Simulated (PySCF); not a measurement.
# CH8SSeSi2: core binding energies at several levels of theory, part 4 of 4

PySCF 2.14.0. Atoms count from 0. Earlier steps stand in the parts before.

### 9 X-ray photoelectron lines: SCAN, X2C

The job: settings as JSON, then the geometry in Å.

```
{"job": {"kind": "xps", "basis": "def2-TZVP"}, "charge": 0, "multiplicity": 1}
Si     2.343832    -0.064909    -0.083548
S      0.768897    -1.486153    -0.375563
C     -0.675530    -0.399439    -0.097011
Si    -2.254709    -1.415481    -0.309562
Se    -4.113248    -0.141778     0.065409
H      2.290504     0.519672     1.291261
H      2.248153     1.051746    -1.073352
H      3.618276    -0.814387    -0.276298
H     -0.658477     0.032029     0.916919
H     -0.682515     0.430371    -0.823560
H     -2.310770    -2.492657     0.718137
H     -2.277683    -1.999529    -1.681447
H     -3.899220     0.670519    -1.143652
```

With the program's defaults for keys left out, this is: delta-SCF UKS SCAN, def2-TZVP on the ionised atom, pcseg-1 elsewhere, spin-free X2C.

The log of the run:

```text
ground state, core basis on atom 0 (Si), 154 functions
  cycle   1  E = -3445.61033407  |g| = 3.58e-01
  cycle   2  E = -3445.58954667  |g| = 4.42e-01
  cycle   3  E = -3445.64979013  |g| = 5.89e-02
  cycle   4  E = -3445.65075886  |g| = 2.94e-02
  cycle   5  E = -3445.65101670  |g| = 8.00e-03
  cycle   6  E = -3445.65104183  |g| = 2.14e-03
  cycle   7  E = -3445.65103975  |g| = 7.23e-04
  cycle   8  E = -3445.65104404  |g| = 2.75e-04
  E(ground) = -3445.69879646 Eh
hole in Si 1s of atom 0
  cycle   1  E = -3376.68319446  |g| = 2.95e+00
  cycle   2  E = -3372.56785191  |g| = 2.76e+00
  cycle   3  E = -3358.45805484  |g| = 3.19e+00
  cycle   4  E = -3377.41886585  |g| = 5.34e-01
  cycle   5  E = -3377.36360259  |g| = 6.09e-01
  cycle   6  E = -3377.61943019  |g| = 9.61e-02
  cycle   7  E = -3377.62466374  |g| = 5.46e-02
  cycle   8  E = -3377.62675244  |g| = 1.52e-02
  cycle   9  E = -3377.62690265  |g| = 6.00e-03
  cycle  10  E = -3377.62692023  |g| = 1.71e-03
  cycle  11  E = -3377.62692174  |g| = 4.29e-04
  E(ion) = -3377.68381091 Eh   <S^2> = 0.7525   hole on atom = 1.000   binding energy = 1850.782 eV
hole in Si 2p of atom 0
  cycle   1  E = -3441.35764235  |g| = 1.18e+00
  cycle   2  E = -3438.93471271  |g| = 1.86e+00
  cycle   3  E = -3441.38327869  |g| = 5.94e-01
  cycle   4  E = -3441.67384123  |g| = 1.21e-01
  cycle   5  E = -3441.67820874  |g| = 8.57e-02
  cycle   6  E = -3441.68242039  |g| = 3.32e-02
  cycle   7  E = -3441.68305394  |g| = 7.63e-03
  cycle   8  E = -3441.68309777  |g| = 2.57e-03
  cycle   9  E = -3441.68310123  |g| = 1.04e-03
  cycle  10  E = -3441.68310073  |g| = 4.15e-04
  E(ion) = -3441.74386287 Eh   <S^2> = 0.7526   hole on atom = 1.003   binding energy = 107.619 eV
  2p3/2 = 107.381 eV   2p1/2 = 107.992 eV
ground state, core basis on atom 1 (S), 154 functions
  cycle   1  E = -3445.64235852  |g| = 4.48e-02
  cycle   2  E = -3445.64189793  |g| = 5.53e-02
  cycle   3  E = -3445.64281652  |g| = 1.23e-02
  cycle   4  E = -3445.64284927  |g| = 3.98e-03
  cycle   5  E = -3445.64285163  |g| = 9.24e-04
  cycle   6  E = -3445.64285418  |g| = 2.78e-04
  E(ground) = -3445.71876600 Eh
hole in S 1s of atom 1
  cycle   1  E = -3353.38538645  |g| = 3.45e+00
  cycle   2  E = -3351.58330892  |g| = 2.34e+00
  cycle   3  E = -3344.03315856  |g| = 2.87e+00
  cycle   4  E = -3354.39025936  |g| = 3.55e-01
  cycle   5  E = -3354.40919222  |g| = 3.24e-01
  cycle   6  E = -3354.47534718  |g| = 7.10e-02
  cycle   7  E = -3354.47820940  |g| = 3.41e-02
  cycle   8  E = -3354.47883538  |g| = 1.08e-02
  cycle   9  E = -3354.47892254  |g| = 2.14e-03
  cycle  10  E = -3354.47892642  |g| = 7.30e-04
  cycle  11  E = -3354.47892480  |g| = 2.37e-04
  E(ion) = -3354.54876201 Eh   <S^2> = 0.7514   hole on atom = 1.000   binding energy = 2480.862 eV
hole in S 2p of atom 1
  cycle   1  E = -3438.95704221  |g| = 1.47e+00
  cycle   2  E = -3436.97506650  |g| = 1.84e+00
  cycle   3  E = -3438.87374912  |g| = 8.36e-01
  cycle   4  E = -3439.37878169  |g| = 1.72e-01
  cycle   5  E = -3439.38297450  |g| = 1.78e-01
  cycle   6  E = -3439.40120951  |g| = 2.63e-02
  cycle   7  E = -3439.40162003  |g| = 8.85e-03
  cycle   8  E = -3439.40166737  |g| = 2.97e-03
  cycle   9  E = -3439.40167519  |g| = 1.03e-03
  cycle  10  E = -3439.40167759  |g| = 4.44e-04
  E(ion) = -3439.48530062 Eh   <S^2> = 0.7535   hole on atom = 1.001   binding energy = 169.621 eV
  2p3/2 = 169.394 eV   2p1/2 = 170.620 eV
ground state, core basis on atom 2 (C), 152 functions
  cycle   1  E = -3445.62606926  |g| = 2.96e-02
  cycle   2  E = -3445.62573365  |g| = 4.39e-02
  cycle   3  E = -3445.62631584  |g| = 4.49e-03
  cycle   4  E = -3445.62631496  |g| = 2.35e-03
  cycle   5  E = -3445.62631995  |g| = 6.70e-04
  cycle   6  E = -3445.62631778  |g| = 1.30e-04
  E(ground) = -3445.71502276 Eh
hole in C 1s of atom 2
  cycle   1  E = -3434.34005656  |g| = 1.48e+00
  cycle   2  E = -3431.73339115  |g| = 2.25e+00
  cycle   3  E = -3432.47397409  |g| = 1.30e+00
  cycle   4  E = -3434.45691324  |g| = 7.20e-01
  cycle   5  E = -3434.91126433  |g| = 9.40e-02
  cycle   6  E = -3434.91439936  |g| = 7.23e-02
  cycle   7  E = -3434.91777543  |g| = 1.95e-02
  cycle   8  E = -3434.91804334  |g| = 6.54e-03
  cycle   9  E = -3434.91807599  |g| = 2.95e-03
  cycle  10  E = -3434.91808371  |g| = 1.20e-03
  cycle  11  E = -3434.91808633  |g| = 6.29e-04
  cycle  12  E = -3434.91808663  |g| = 2.39e-04
  E(ion) = -3435.00673337 Eh   <S^2> = 0.7741   hole on atom = 1.000   binding energy = 291.387 eV
ground state, core basis on atom 3 (Si), 154 functions
  cycle   1  E = -3445.65331272  |g| = 4.36e-02
  cycle   2  E = -3445.65304740  |g| = 4.45e-02
  cycle   3  E = -3445.65348393  |g| = 1.52e-02
  cycle   4  E = -3445.65355864  |g| = 1.87e-03
  cycle   5  E = -3445.65355881  |g| = 6.19e-04
  cycle   6  E = -3445.65355822  |g| = 1.52e-04
  E(ground) = -3445.70023203 Eh
hole in Si 1s of atom 3
  cycle   1  E = -3376.68055271  |g| = 2.95e+00
  cycle   2  E = -3375.04978300  |g| = 2.23e+00
  cycle   3  E = -3374.42229570  |g| = 1.69e+00
  cycle   4  E = -3377.47452068  |g| = 4.39e-01
  cycle   5  E = -3377.53394927  |g| = 3.57e-01
  cycle   6  E = -3377.62712778  |g| = 7.39e-02
  cycle   7  E = -3377.63077727  |g| = 2.80e-02
  cycle   8  E = -3377.63121952  |g| = 1.16e-02
  cycle   9  E = -3377.63129894  |g| = 3.15e-03
  cycle  10  E = -3377.63130697  |g| = 1.36e-03
  cycle  11  E = -3377.63130683  |g| = 3.34e-04
  E(ion) = -3377.68674022 Eh   <S^2> = 0.7526   hole on atom = 1.000   binding energy = 1850.741 eV
hole in Si 2p of atom 3
  cycle   1  E = -3441.35526979  |g| = 1.19e+00
  cycle   2  E = -3440.34352762  |g| = 1.50e+00
  cycle   3  E = -3441.49367285  |g| = 5.07e-01
  cycle   4  E = -3441.67616092  |g| = 1.27e-01
  cycle   5  E = -3441.68208408  |g| = 9.05e-02
  cycle   6  E = -3441.68687723  |g| = 2.25e-02
  cycle   7  E = -3441.68720074  |g| = 4.70e-03
  cycle   8  E = -3441.68721340  |g| = 2.35e-03
  cycle   9  E = -3441.68721530  |g| = 8.21e-04
  cycle  10  E = -3441.68721761  |g| = 3.93e-04
  E(ion) = -3441.74677708 Eh   <S^2> = 0.7528   hole on atom = 1.003   binding energy = 107.579 eV
  2p3/2 = 107.336 eV   2p1/2 = 107.948 eV
```

Run time: 39 s. Hardware: 1 thread of Intel Xeon Platinum 8488C, shared host; peak memory 0.48 GiB.

Binding energies by hole, beside the orbital energy of the ground state; the difference holds orbital relaxation and, for a density functional, its self-interaction error:

```csv
hole,stands for,environment,ΔSCF (eV; 2p as the shell's mean),−ε (eV),⟨S²⟩
Si1s on Si0,Si0,"silicon bonded to S, 3 H",1850.78,1794.9,0.752
Si2p on Si0,Si0,"silicon bonded to S, 3 H",107.58,96.9,0.753
S1s on S1,S1,"sulfur bonded to C, Si",2480.86,2416.1,0.751
S2p on S1,S1,"sulfur bonded to C, Si",169.80,158.3,0.753
C1s on C2,C2,sp3 CH2 bonded to S and Si,291.39,274.7,0.774
Si1s on Si3,Si3,"silicon bonded to C, Se, 2 H",1850.74,1795.1,0.753
Si2p on Si3,Si3,"silicon bonded to C, Se, 2 H",107.54,97.0,0.753
```

With the spin-orbit splitting: Si0 2p3/2 107.38, 2p1/2 107.99 eV; S1 2p3/2 169.39, 2p1/2 170.62 eV; Si3 2p3/2 107.34, 2p1/2 107.95 eV. The table gives each 2p level as the mean over the whole 2p shell (two parts 2p3/2, one part 2p1/2), which differs a little from the single hole in the log.

### 10 Core-electron binding energies: SCAN, non-relativistic

Settings changed since step 9:

```diff
@@ -1,2 +1,2 @@
-{"job": {"kind": "xps", "basis": "def2-TZVP"}, "charge": 0, "multiplicity": 1}
+{"job": {"kind": "xps", "x2c": false}, "charge": 0, "multiplicity": 1}
 Si     2.343832    -0.064909    -0.083548
```

Level: delta-SCF UKS SCAN, pcX-2 on the ionised atom, pcseg-1 elsewhere, non-relativistic.

The log of the run:

```text
ground state, core basis on atom 0 (Si), 177 functions
  cycle   1  E = -3421.49497615  |g| = 4.36e-01
  cycle   2  E = -3421.47767264  |g| = 4.13e-01
  cycle   3  E = -3421.52427024  |g| = 1.24e-01
  cycle   4  E = -3421.52843522  |g| = 4.91e-02
  cycle   5  E = -3421.52919735  |g| = 1.08e-02
  cycle   6  E = -3421.52923200  |g| = 2.28e-03
  cycle   7  E = -3421.52923603  |g| = 8.80e-04
  cycle   8  E = -3421.52923593  |g| = 3.90e-04
  E(ground) = -3421.57527287 Eh
hole in Si 1s of atom 0
  cycle   1  E = -3352.74814045  |g| = 4.32e+00
  cycle   2  E = -3348.87512425  |g| = 3.07e+00
  cycle   3  E = -3325.29342631  |g| = 3.82e+00
  cycle   4  E = -3353.47728634  |g| = 6.69e-01
  cycle   5  E = -3353.23015654  |g| = 9.01e-01
  cycle   6  E = -3353.79126349  |g| = 1.43e-01
  cycle   7  E = -3353.79831530  |g| = 1.09e-01
  cycle   8  E = -3353.80662242  |g| = 2.73e-02
  cycle   9  E = -3353.80707664  |g| = 1.08e-02
  cycle  10  E = -3353.80713971  |g| = 3.28e-03
  cycle  11  E = -3353.80714712  |g| = 7.41e-04
  cycle  12  E = -3353.80714782  |g| = 2.41e-04
  E(ion) = -3353.86107831 Eh   <S^2> = 0.7527   hole on atom = 1.000   binding energy = 1842.597 eV
hole in Si 2p of atom 0
  cycle   1  E = -3417.23847965  |g| = 1.23e+00
  cycle   2  E = -3414.98940322  |g| = 1.85e+00
  cycle   3  E = -3417.26447414  |g| = 6.08e-01
  cycle   4  E = -3417.56116327  |g| = 1.14e-01
  cycle   5  E = -3417.56449154  |g| = 8.71e-02
  cycle   6  E = -3417.56865516  |g| = 3.38e-02
  cycle   7  E = -3417.56929888  |g| = 7.94e-03
  cycle   8  E = -3417.56933672  |g| = 2.88e-03
  cycle   9  E = -3417.56934081  |g| = 1.15e-03
  cycle  10  E = -3417.56934478  |g| = 4.51e-04
  E(ion) = -3417.62724624 Eh   <S^2> = 0.7529   hole on atom = 1.002   binding energy = 107.431 eV
  2p3/2 = 107.190 eV   2p1/2 = 107.808 eV
ground state, core basis on atom 1 (S), 177 functions
  cycle   1  E = -3421.52221612  |g| = 5.07e-02
  cycle   2  E = -3421.52186360  |g| = 5.60e-02
  cycle   3  E = -3421.52259052  |g| = 1.13e-02
  cycle   4  E = -3421.52262424  |g| = 4.06e-03
  cycle   5  E = -3421.52262761  |g| = 1.57e-03
  cycle   6  E = -3421.52262836  |g| = 2.46e-04
  E(ground) = -3421.59635335 Eh
hole in S 1s of atom 1
  cycle   1  E = -3329.57835878  |g| = 5.04e+00
  cycle   2  E = -3327.91071381  |g| = 2.65e+00
  cycle   3  E = -3317.80760316  |g| = 3.31e+00
  cycle   4  E = -3330.71648298  |g| = 3.67e-01
  cycle   5  E = -3330.73169780  |g| = 3.13e-01
  cycle   6  E = -3330.79351162  |g| = 8.60e-02
  cycle   7  E = -3330.79727732  |g| = 3.15e-02
  cycle   8  E = -3330.79774760  |g| = 1.01e-02
  cycle   9  E = -3330.79780932  |g| = 2.24e-03
  cycle  10  E = -3330.79781456  |g| = 8.89e-04
  cycle  11  E = -3330.79781671  |g| = 2.63e-04
  E(ion) = -3330.86256822 Eh   <S^2> = 0.7516   hole on atom = 1.000   binding energy = 2468.992 eV
hole in S 2p of atom 1
  cycle   1  E = -3414.84489889  |g| = 1.53e+00
  cycle   2  E = -3412.94623798  |g| = 1.88e+00
  cycle   3  E = -3414.77400887  |g| = 8.44e-01
  cycle   4  E = -3415.27620583  |g| = 1.71e-01
  cycle   5  E = -3415.28001093  |g| = 1.75e-01
  cycle   6  E = -3415.29693079  |g| = 2.83e-02
  cycle   7  E = -3415.29737266  |g| = 9.45e-03
  cycle   8  E = -3415.29743188  |g| = 3.40e-03
  cycle   9  E = -3415.29744143  |g| = 1.10e-03
  cycle  10  E = -3415.29744231  |g| = 5.23e-04
  cycle  11  E = -3415.29744184  |g| = 2.74e-04
  E(ion) = -3415.37809920 Eh   <S^2> = 0.7536   hole on atom = 1.001   binding energy = 169.207 eV
  2p3/2 = 168.974 eV   2p1/2 = 170.206 eV
ground state, core basis on atom 2 (C), 166 functions
  cycle   1  E = -3421.49417420  |g| = 4.52e-02
  cycle   2  E = -3421.49391515  |g| = 3.90e-02
  cycle   3  E = -3421.49426534  |g| = 1.78e-02
  cycle   4  E = -3421.49435192  |g| = 3.80e-03
  cycle   5  E = -3421.49435529  |g| = 7.32e-04
  cycle   6  E = -3421.49435487  |g| = 1.07e-04
  E(ground) = -3421.58054669 Eh
hole in C 1s of atom 2
  cycle   1  E = -3410.21049426  |g| = 1.51e+00
  cycle   2  E = -3407.60270531  |g| = 2.41e+00
  cycle   3  E = -3408.52327338  |g| = 1.25e+00
  cycle   4  E = -3409.52024980  |g| = 1.04e+00
  cycle   5  E = -3410.78926627  |g| = 1.51e-01
  cycle   6  E = -3410.79439034  |g| = 1.23e-01
  cycle   7  E = -3410.80397657  |g| = 2.90e-02
  cycle   8  E = -3410.80460245  |g| = 1.24e-02
  cycle   9  E = -3410.80468011  |g| = 8.31e-03
  cycle  10  E = -3410.80474146  |g| = 2.69e-03
  cycle  11  E = -3410.80474858  |g| = 1.07e-03
  cycle  12  E = -3410.80474971  |g| = 4.61e-04
  E(ion) = -3410.89112982 Eh   <S^2> = 0.7763   hole on atom = 1.000   binding energy = 290.874 eV
ground state, core basis on atom 3 (Si), 177 functions
  cycle   1  E = -3421.53141254  |g| = 2.60e-02
  cycle   2  E = -3421.53132966  |g| = 2.35e-02
  cycle   3  E = -3421.53145500  |g| = 1.11e-02
  cycle   4  E = -3421.53148876  |g| = 2.39e-03
  cycle   5  E = -3421.53149276  |g| = 3.87e-04
  E(ground) = -3421.57650966 Eh
hole in Si 1s of atom 3
  cycle   1  E = -3352.74482202  |g| = 4.32e+00
  cycle   2  E = -3351.13677304  |g| = 2.59e+00
  cycle   3  E = -3349.21712222  |g| = 2.11e+00
  cycle   4  E = -3353.64674885  |g| = 4.64e-01
  cycle   5  E = -3353.68150596  |g| = 4.17e-01
  cycle   6  E = -3353.80364586  |g| = 9.62e-02
  cycle   7  E = -3353.81002608  |g| = 3.42e-02
  cycle   8  E = -3353.81067983  |g| = 1.51e-02
  cycle   9  E = -3353.81080736  |g| = 4.75e-03
  cycle  10  E = -3353.81081787  |g| = 1.85e-03
  cycle  11  E = -3353.81082110  |g| = 3.42e-04
  E(ion) = -3353.86333655 Eh   <S^2> = 0.7528   hole on atom = 1.000   binding energy = 1842.569 eV
hole in Si 2p of atom 3
  cycle   1  E = -3417.23547754  |g| = 1.23e+00
  cycle   2  E = -3416.27761492  |g| = 1.54e+00
  cycle   3  E = -3417.39409100  |g| = 4.92e-01
  cycle   4  E = -3417.56154820  |g| = 1.31e-01
  cycle   5  E = -3417.56802960  |g| = 8.90e-02
  cycle   6  E = -3417.57256897  |g| = 2.34e-02
  cycle   7  E = -3417.57289657  |g| = 5.64e-03
  cycle   8  E = -3417.57291724  |g| = 2.32e-03
  cycle   9  E = -3417.57292037  |g| = 8.30e-04
  cycle  10  E = -3417.57291857  |g| = 3.74e-04
  E(ion) = -3417.62954661 Eh   <S^2> = 0.7530   hole on atom = 1.002   binding energy = 107.402 eV
  2p3/2 = 107.155 eV   2p1/2 = 107.773 eV
```

Wall time 40 s (1 thread of Intel Xeon Platinum 8488C, shared host); peak memory 0.61 GiB.

The holes in one table. −ε is the ground-state orbital energy:

```csv
hole,stands for,environment,ΔSCF (eV; 2p as the shell's mean),−ε (eV),⟨S²⟩
Si1s on Si0,Si0,"silicon bonded to S, 3 H",1842.60,1789.8,0.753
Si2p on Si0,Si0,"silicon bonded to S, 3 H",107.40,96.8,0.753
S1s on S1,S1,"sulfur bonded to C, Si",2468.99,2407.6,0.752
S2p on S1,S1,"sulfur bonded to C, Si",169.38,158.1,0.754
C1s on C2,C2,sp3 CH2 bonded to S and Si,290.87,274.7,0.776
Si1s on Si3,Si3,"silicon bonded to C, Se, 2 H",1842.57,1790.0,0.753
Si2p on Si3,Si3,"silicon bonded to C, Se, 2 H",107.36,97.0,0.753
```

With the spin-orbit splitting: Si0 2p3/2 107.19, 2p1/2 107.81 eV; S1 2p3/2 168.97, 2p1/2 170.21 eV; Si3 2p3/2 107.16, 2p1/2 107.77 eV. The table gives each 2p level as the mean over the whole 2p shell (two parts 2p3/2, one part 2p1/2), which differs a little from the single hole in the log.

### 11 Results

The summary covers parts 1 to 4.

```
                                           quantity                        value
                                        point group                           C1
               rotational constants (main isotopes)         5.62, 0.41, 0.39 GHz
                  Si1s binding energies, SCAN/pcX-2  Si0 1846.94, Si3 1846.91 eV
                  Si2p binding energies, SCAN/pcX-2    Si0 107.35, Si3 107.31 eV
                   S1s binding energies, SCAN/pcX-2                S1 2476.71 eV
                   S2p binding energies, SCAN/pcX-2                 S1 169.35 eV
                   C1s binding energies, SCAN/pcX-2                 C2 290.97 eV
                 Si1s binding energies, B3LYP/pcX-2  Si0 1845.58, Si3 1845.51 eV
                 Si2p binding energies, B3LYP/pcX-2    Si0 107.30, Si3 107.23 eV
                  S1s binding energies, B3LYP/pcX-2                S1 2474.57 eV
                  S2p binding energies, B3LYP/pcX-2                 S1 169.01 eV
                  C1s binding energies, B3LYP/pcX-2                 C2 290.94 eV
                  Si1s binding energies, PBE0/pcX-2  Si0 1844.75, Si3 1844.72 eV
                  Si2p binding energies, PBE0/pcX-2    Si0 106.98, Si3 106.94 eV
                   S1s binding energies, PBE0/pcX-2                S1 2474.01 eV
                   S2p binding energies, PBE0/pcX-2                 S1 168.89 eV
                   C1s binding energies, PBE0/pcX-2                 C2 290.51 eV
                   Si1s binding energies, PBE/pcX-2  Si0 1843.54, Si3 1843.51 eV
                   Si2p binding energies, PBE/pcX-2    Si0 106.59, Si3 106.56 eV
                    S1s binding energies, PBE/pcX-2                S1 2472.63 eV
                    S2p binding energies, PBE/pcX-2                 S1 168.47 eV
                    C1s binding energies, PBE/pcX-2                 C2 290.08 eV
                    Si1s binding energies, HF/pcX-2  Si0 1847.97, Si3 1847.87 eV
                    Si2p binding energies, HF/pcX-2    Si0 106.92, Si3 106.82 eV
                     S1s binding energies, HF/pcX-2                S1 2477.58 eV
                     S2p binding energies, HF/pcX-2                 S1 168.71 eV
                     C1s binding energies, HF/pcX-2                 C2 290.78 eV
                  Si1s binding energies, SCAN/pcX-1  Si0 1847.00, Si3 1846.97 eV
                  Si2p binding energies, SCAN/pcX-1    Si0 107.50, Si3 107.47 eV
                   S1s binding energies, SCAN/pcX-1                S1 2476.74 eV
                   S2p binding energies, SCAN/pcX-1                 S1 169.48 eV
                   C1s binding energies, SCAN/pcX-1                 C2 290.96 eV
              Si1s binding energies, SCAN/def2-TZVP  Si0 1850.78, Si3 1850.74 eV
              Si2p binding energies, SCAN/def2-TZVP    Si0 107.58, Si3 107.54 eV
               S1s binding energies, SCAN/def2-TZVP                S1 2480.86 eV
               S2p binding energies, SCAN/def2-TZVP                 S1 169.80 eV
               C1s binding energies, SCAN/def2-TZVP                 C2 291.39 eV
Si1s binding energies, SCAN/pcX-2, non-relativistic  Si0 1842.60, Si3 1842.57 eV
Si2p binding energies, SCAN/pcX-2, non-relativistic    Si0 107.40, Si3 107.36 eV
 S1s binding energies, SCAN/pcX-2, non-relativistic                S1 2468.99 eV
 S2p binding energies, SCAN/pcX-2, non-relativistic                 S1 169.38 eV
 C1s binding energies, SCAN/pcX-2, non-relativistic                 C2 290.87 eV
```

What this shows: Single values in the summary come from the first sound run of each kind (SCAN/pcX-2), which need not be the best level. The start of the PBE0/def2-SVP relaxation was shaken at random by about 0.01 Å, so part of the energy gained, and of the first lengths quoted, undoes that. At PBE0/pcX-2: the Si2p levels computed lie within 0.05 eV of one another, too close to rank. At PBE/pcX-2: the Si2p levels computed lie within 0.04 eV of one another, too close to rank. At HF/pcX-2: The Si2p levels kept as sound span 0.09 eV, from Si3 (silicon bonded to C, Se, 2 H) up to Si0 (silicon bonded to S, 3 H). At SCAN/def2-TZVP: the Si1s levels computed lie within 0.04 eV of one another, too close to rank. At SCAN/pcX-2, non-relativistic: the Si1s levels computed lie within 0.03 eV of one another, too close to rank. At SCAN/pcX-2, non-relativistic: the Si2p levels computed lie within 0.03 eV of one another, too close to rank.
